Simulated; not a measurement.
This script makes vertical energies of changing the electron count of CH7NO2Si, SMILES C[Si](N)(O)O with the program's Python interface.

The script, `run_ip.py`:
```python
import dft as az

BASIS_SET = "def2-SVPD"
XC = "r2scan0"


def energy(molecule, charge=0, unpaired=0):
    calc = (
        molecule.calculation()
        .basis(gaussian=BASIS_SET)
        .functional(XC)
    )
    if charge:
        calc = calc.charge(charge)
    if unpaired:
        calc = calc.spin("collinear", total=unpaired)
    return calc.run(threads=1, backend="cpu").report["free_energy_ev"]


def main() -> None:
    geometry_ang = [
        ("C", [-1.1717, -0.9252, -0.5482]),
        ("Si", [0.1258, 0.2474, -0.0563]),
        ("N", [0.9291, -0.2956, 1.2856]),
        ("O", [1.4051, 0.4484, -1.163]),
        ("O", [-0.3655, 1.733, 0.4082]),
        ("H", [-1.9605, -0.9893, 0.2355]),
        ("H", [-1.7225, -0.4989, -1.4361]),
        ("H", [-0.8007, -1.858, -0.8188]),
        ("H", [1.7508, 0.3531, 1.4786]),
        ("H", [1.3993, -1.184, 1.0837]),
        ("H", [1.1642, 1.1386, -1.7905]),
        ("H", [-0.6765, 1.7754, 1.3551]),
    ]
    mol = az.Crystal.molecule()
    for symbol, xyz in geometry_ang:
        mol = mol.atom(symbol, xyz)

    parent = energy(mol, 0, 0)
    cation = energy(mol, 1, 1)
    print(f"E(N)   = {parent:.5f} eV")
    print(f"E(N-1) = {cation:.5f} eV  (1 unpaired)")
    print(f"vertical ionisation energy {cation - parent:.3f} eV")
    anion = energy(mol, -1, 1)
    print(f"E(N+1) = {anion:.5f} eV  (1 unpaired)")
    print(f"vertical electron affinity {parent - anion:.3f} eV" + ("" if anion < parent else " (unbound in this basis)"))
    print(f"fundamental gap IP - EA = {cation + anion - 2 * parent:.3f} eV")


if __name__ == "__main__":
    main()
```

What does it cost to change the electron count at this fixed geometry?

At this unrelaxed geometry removing an electron costs 10.13 eV and an added one is unbound in this basis (by 1.16 eV).

The output:

```console
$ python run_ip.py
E(N)   = -14603.98054 eV
E(N-1) = -14593.85205 eV  (1 unpaired)
vertical ionisation energy 10.128 eV
E(N+1) = -14602.82509 eV  (1 unpaired)
vertical electron affinity -1.155 eV (unbound in this basis)
fundamental gap IP - EA = 11.284 eV
```

Caveats:
- Total energies depend on the basis set; only differences at equal settings carry meaning.
- The geometry is a force-field or estimated start, not a minimum of this method, and the basis set is short of its limit. All parts are taken at fixed geometry, without zero-point energy. At an unrelaxed start these energies can be a whole eV from those at the minimum, and a small affinity can change sign.
- A negative electron affinity means that the anion is unbound here; its size hangs on the basis and tends to about zero as the basis grows, and so does its part in any gap built on it.
- It ran for 96 s on 1 thread of Arm Neoverse V1, on a shared host, peak memory 0.61 GiB.
